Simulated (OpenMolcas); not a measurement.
**C2H5AlF (SMILES [CH2][Al]([CH3])[F]): a chain of runs**

Wanted: the energy (ROHF/ANO-R0), then a single-point energy (CASSCF(3,3)/ANO-R1), then the energy along one coordinate (CASPT2(3,3)/ANO-R1), then the energy along one coordinate (SC-NEVPT2(3,3)/ANO-R1), then the energy along one coordinate (MC-PDFT[tPBE](3,3)/ANO-R1) of C2H5AlF. 

Program for the calculation: OpenMolcas 26.06.

## 1. Starting point

C2H5AlF has 9 atoms, charge 0, and is taken as a doublet. SMILES: `[CH2][Al]([CH3])[F]`. Geometry: relaxed at PBE0-D4/def2-TZVP. This is one conformer, not always the lowest.

Bond lengths: C1–Al2 1.918 Å, Al2–C3 1.939 Å, Al2–F4 1.657 Å, C1–H5 1.088 Å, C1–H6 1.089 Å, C3–H7 1.094 Å, C3–H8 1.094 Å, C3–H9 1.093 Å. Some angles: C1–Al2–C3 125.9°, C1–Al2–F4 116.2°, C3–Al2–F4 117.9°, Al2–C1–H5 124.0°, Al2–C1–H6 123.9°, Al2–C3–H7 111.0°, Al2–C3–H8 110.9°, Al2–C3–H9 112.4°, H5–C1–H6 112.2°, H7–C3–H8 106.5°.

## 2. A single-point energy at ROHF/ANO-R0 (sfX2C) (run 1)

Contents of input.xyz:

```xyz
9

C     -0.686400     1.587500    -0.820000
Al    -0.112800    -0.228700    -0.596500
C      0.607100    -1.002300     1.029300
F     -0.253200    -1.209400    -1.924700
H     -1.086800     1.989200    -1.748800
H     -0.649000     2.336800    -0.031000
H     -0.009300    -1.839800     1.370600
H      1.611200    -1.403400     0.860100
H      0.667900    -0.276300     1.843700
```

Contents of step1.input:

```
* C2H5AlF Hartree-Fock

&GATEWAY
  Coord = input.xyz
  Basis = ANO-R0
  Group = NoSym

&SEWARD

&SCF
  UHF
  Spin = 2
  PrOrbitals = 0

&RASSCF
  FileOrb = $Project.UnaOrb
  Spin = 2
  Nactel = 1 0 0
  Inactive = 19
  Ras2 = 1
  OutOrbitals = Canonical
  OrbListing = Nothing
```

Command:

```bash
$ export MOLCAS_MEM=1860
$ pymolcas step1.input > step1.log
```

Standard output, shortened:

```text
--- Start Module: gateway ---
[...]
--- Stop Module: gateway /rc=_RC_ALL_IS_WELL_ ---
[...]
      Basis functions           29
[...]
--- Start Module: scf ---
[...]
       Convergence after  13 Iterations
[...]
::    Total SCF energy                               -420.0301958014
[...]
      Total spin, S                                     0.5068398861
[...]
--- Stop Module: scf /rc=_RC_ALL_IS_WELL_ ---
[...]
--- Start Module: rasscf ---
[...]
      Number of active orbitals                  1
[...]
      Spin quantum number                      0.5
[...]
      Active orbitals                            1
[...]
      Number of CSFs                             1
[...]
      Number of root(s) required                 1
[...]
      Convergence after  8 iterations
[...]
      printout of CI-coefficients larger than  0.05 for root  1
      energy=    -420.027641
      conf/sym  1     Coeff  Weight
             1  u   1.00000 1.00000
      Natural orbitals and occupation numbers for root  1
      sym 1:   1.000000
      ************************************************************************************************************************
      *                                                    Final results                                                     *
[...]
::    RASSCF root number  1 Total energy:   -420.02764132
[...]
      Total electronic charge=   39.000000
      Total            charge=   -0.000000
[...]
      Dipole Moment (debye):
      Origin of the operator (angstrom)=   -0.1102   -0.2841   -0.6377
                   X= -1.1130E-01               Y=  4.9290E-01               Z=  8.2122E-02           Total=  5.1194E-01
      Quadrupole Moment (debye*angstrom):
[...]
--- Stop Module: rasscf /rc=_RC_ALL_IS_WELL_ ---
[...]
```

It took 5.4 s on 1 thread of Intel Xeon Platinum 8259CL at 2.50GHz (Skylake/Cascade Lake), shared host; peak memory 0.42 GiB.

## 3. The energy at CASSCF(3,3)/ANO-R1 (sfX2C, RICD fitting) (run 2)

input.xyz is that of step 2.

Contents of step2.inp:

```
* C2H5AlF CASSCF

&gateway
  coord = input.xyz
  basis = ANO-R0
  group = NoSym

&seward

&rasscf
  fileorb = $CurrDir/step1.RasOrb
  alter = 2
  1 12 19
  1 21 24
  spin = 2
  nactel = 3 0 0
  inactive = 18
  ras2 = 3
  orblisting = Nothing
>>> COPY $Project.RunFile RUNFIL1
>>> COPY $Project.RasOrb INPORB

&gateway
  coord = input.xyz
  basis = ANO-R1
  group = NoSym
  ricd

&seward
>>> COPY $Project.RunFile RUNFIL2

&expbas

&rasscf
  fileorb = $Project.ExpOrb
  spin = 2
  nactel = 3 0 0
  inactive = 18
  ras2 = 3
  orblisting = Nothing
  orbappear = Compact
```

Command:

```bash
$ export MOLCAS_MEM=1860
$ pymolcas step2.inp > step2.log
```

Standard output, shortened:

```text
--- Start Module: gateway ---
[...]
      Basis functions           29
[...]
      Number of active orbitals                  3
[...]
      Spin quantum number                      0.5
[...]
      Active orbitals                            3
[...]
      Number of CSFs                             8
[...]
      Number of root(s) required                 1
[...]
      Convergence after 17 iterations
[...]
      printout of CI-coefficients larger than  0.05 for root  1
      energy=    -420.037830
      conf/sym  111     Coeff  Weight
             1  2u0   0.99610 0.99221
             8  0u2   0.08821 0.00778
      Natural orbitals and occupation numbers for root  1
      sym 1:   1.984425   1.000000   0.015575
      ************************************************************************************************************************
      *                                                    Final results                                                     *
[...]
::    RASSCF root number  1 Total energy:   -420.03782987
[...]
      Basis functions           85
[...]
      Convergence after 23 iterations
[...]
::    RASSCF root number  1 Total energy:   -420.64877184
[...]
      Total electronic charge=   39.000000
      Total            charge=   -0.000000
[...]
```

Run time: 17 s. Hardware: 1 thread of Intel Xeon Platinum 8259CL at 2.50GHz (Skylake/Cascade Lake), shared host; peak memory 0.42 GiB.

[end of part 1 of 4]
